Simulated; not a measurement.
# Ca2GeN2: the cost of one run

Method: DFT PBE, scalar-relativistic, plane waves, PAW.

2 further runs of the same task are left out: 1 that didn't finish, 1 set aside as unsound or not needed.

## Step 1: The starting structure

Symmetry: P-3m1, No. 164, trigonal system. The conventional cell has a = 3.729 Å, b = 3.729 Å, c = 7.698 Å, α = 90.00°, β = 90.00°, γ = 120.00°. Ca (site symmetry 3m) has 3 N at 2.15 Å as nearest neighbours. Around Ge (site symmetry -3m) lie 2 N at 1.98 Å. N (site symmetry 3m) is surrounded by 1 Ge at 1.98 Å and 3 Ca at 2.15 Å.

As a file:

```cif
data_structure
_symmetry_space_group_name_H-M 'P 1'
_symmetry_Int_Tables_number 1
_cell_length_a 3.7290
_cell_length_b 3.7290
_cell_length_c 7.6981
_cell_angle_alpha 90.000
_cell_angle_beta 90.000
_cell_angle_gamma 120.000
_cell_volume 92.70
loop_
_atom_site_label
_atom_site_type_symbol
_atom_site_fract_x
_atom_site_fract_y
_atom_site_fract_z
_atom_site_occupancy
Ca1 Ca 0.33333 0.66667 0.75674 1
Ca2 Ca 0.66667 0.33333 0.24326 1
Ge1 Ge 0.00000 0.00000 0.50000 1
N1 N 0.00000 0.00000 0.24343 1
N2 N 0.00000 0.00000 0.75657 1
```

The cell is invented: random cell by space group and Wyckoff sites (P-3m1, No. 164). Its size is a rough estimate.

## Step 2: Probe: one point on a coarse mesh

File input.yaml:

```yaml
crystal:
  lattice:
    - [3.72901717, 0.0, 0.0]
    - [-1.86450859, 3.2294236, 0.0]
    - [0.0, 0.0, 7.6980862]
  atoms:
    - { symbol: Ca, position: [0.33333333, 0.66666667, 0.75674233] }
    - { symbol: Ca, position: [0.66666667, 0.33333333, 0.24325767] }
    - { symbol: Ge, position: [0.0, 0.0, 0.5] }
    - { symbol: "N", position: [0.0, 0.0, 0.24343298] }
    - { symbol: "N", position: [0.0, 0.0, 0.75656702] }
basis:
  ecutwfc: 420
kpoints:
  mp_grid: { grid: [6, 6, 2] }
hamiltonian:
  xc: pbe
scf:
  occupations: { method: gaussian, width: 0.1 }
  lower_state_search: "off"
output:
  forces: true
  stress: true
  eigenvalues: true
```

The run is started by

```sh
$ dft run input.yaml --threads 1 --pin off --max-ram 2560MiB --backend cpu --events-out ev --progress --plain --runs-dir out
```

What time and memory should one allow on 1 thread of AMD EPYC 7R43 (Zen 3), shared host?

About 2.8 s, with a peak of 0.41 GiB.
